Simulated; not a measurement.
# NiH2: a trial structure relaxed

Where does NiH2 go from the start given, MgGa2 type (P6_3/mmc, No. 194)?

Computed with an electronic-structure code (DFT PBE, scalar-relativistic, plane waves, PAW, unless a step's input says otherwise).

### 1 The starting structure

Symmetry: P6_3/mmc, No. 194, hexagonal system. Conventional cell: a = 3.197 Å, b = 3.197 Å, c = 5.139 Å, α = 90.00°, β = 90.00°, γ = 120.00°. Ni (site symmetry -6m2) has 12 H at 2.11 to 2.40 Å as nearest neighbours. Around H (site symmetry 3m) lie 4 H at 1.92 to 2.06 Å and 6 Ni at 2.11 to 2.40 Å.

Structure file:

```
Ni H
1.0
     3.19667    0.00000    0.00000
    -1.59833    2.76839    0.00000
     0.00000    0.00000    5.13910
Ni H
2 4
Cartesian
  0.0000 0.0000 1.2848
  0.0000 0.0000 3.8543
  0.0000 1.8456 2.3126
  1.5983 0.9228 4.8821
  0.0000 1.8456 0.2570
  1.5983 0.9228 2.8265
```

### 2 Quick check of gap, pressure and forces

Contents of input.yaml:

```yaml
crystal:
  lattice:
    - [3.1966669687, 0.0, 0.0]
    - [-1.5983334844, 2.7683948024, 0.0]
    - [0.0, 0.0, 5.1391031675]
  atoms:
    - { symbol: Ni, position: [0.0, 0.0, 0.25], spin: 2.0 }
    - { symbol: Ni, position: [0.0, 0.0, 0.75], spin: 2.0 }
    - { symbol: H, position: [0.3333333333, 0.6666666667, 0.45] }
    - { symbol: H, position: [0.6666666667, 0.3333333333, 0.95] }
    - { symbol: H, position: [0.3333333333, 0.6666666667, 0.05] }
    - { symbol: H, position: [0.6666666667, 0.3333333333, 0.55] }
basis:
  ecutwfc: 420
kpoints:
  mp_grid: { grid: [6, 6, 4] }
hamiltonian:
  xc: pbe
scf:
  occupations: { method: gaussian, width: 0.1 }
  lower_state_search: "off"
output:
  forces: true
  stress: true
  eigenvalues: true
  populations: true
magnetization:
  spin_polarized: true
```

Launch:

```
> dft run input.yaml --threads 1 --pin off --max-ram 2560MiB --backend cpu --events-out ev --progress --plain --runs-dir out
```

Standard output (excerpt; [...] marks lines left out):

```text
Warning: RAYON_NUM_THREADS=1 ignored (pool sized by the plan → 1); use --threads N
[...]
Pseudopotentials: kind: paw
Pseudopotential: Ni, paw, valence charge 18, recommended cutoff 420 eV (normal), Ni.paw
Pseudopotential: H, paw, valence charge 1, recommended cutoff 420 eV (normal), H.paw
Functional definition: PBE
[...]
Crystal: 6 atoms, lattice volume = 45.479 Å³
Basis set: ecut = 420 eV, 905 PW (Γ), exchange–correlation on 48×48×72 points (8 copies of the dense FFT grid, shifted against one another)
Bands: 28, of which v1, the nominal top of the filled ones, is band 20 counted from 1 (19 counted from 0)
Symmetry: 24 space group operations
Space group: P63/mmc (ITA 194), of the structure as read, at distance tolerance 3.6e-5 Å
Magnetic group: BNS 194.263 (UNI 1493), of the structure as read, at distance tolerance 3.6e-5 Å
k-points: 21 of 144
[...]
WARN: the starting moments were not kept: the SCF closed with an absolute magnetisation of 9.1e-7 μB, where they sum to 4 μB in size (2 sites). That is at most 0.1 of that sum. Measured as dr2_m measures the in/out step, that magnetisation stands 2.1e-13 eV from none, at or under the [...]
--- Forces (eV/Å), atoms counted from 1 ---
  atom   1  Ni     0.00000000     0.00000000     0.00000000
  atom   2  Ni    -0.00000000    -0.00000000     0.00000000
  atom   3  H      0.00000000     0.00000000    -0.35725646
  atom   4  H     -0.00000000    -0.00000000    -0.35725646
  atom   5  H      0.00000000     0.00000000     0.35725646
  atom   6  H     -0.00000000    -0.00000000     0.35725646
[...]
--- Stress (GPa, compression-positive) ---
      -31.671499      -0.000000       0.000000
       -0.000000     -31.671499       0.000000
        0.000000       0.000000     -16.575777
  P = ⅓ Tr σ = -26.6396 GPa (-266.396 kbar)
--- Band table (eV; the first three rows and the last of 42) ---
[... band rows left out ...]
[...]
--- Löwdin populations: 6 sites ---
  site symbol       q [e]    m [muB]
     0     Ni     17.5372    -0.0000
     1     Ni     17.5372    -0.0000
     2      H      1.1516     0.0000
     3      H      1.1516     0.0000
     4      H      1.1516     0.0000
     5      H      1.1516     0.0000
  spilling = 0.007979 (of n_electrons = 40.000000)
```

Wall time 4 s (1 thread of Arm Neoverse V2, shared host); peak memory 0.3 GiB.

Per atom:

| atom | Löwdin electrons |
| --- | --- |
| Ni1 | 17.54 |
| Ni2 | 17.54 |
| H3 | 1.15 |
| H4 | 1.15 |
| H5 | 1.15 |
| H6 | 1.15 |

The Löwdin counts miss 0.32 of the 40 electrons, which the atomic orbitals do not span, so they are no charges.

Read-out: pressure -26.6 GPa, largest force 0.36 eV/Å, gap on this mesh none (metal). Stress or forces are large, so a loose relaxation on a coarse mesh comes first.

(Part 1 of 4 ends here.)
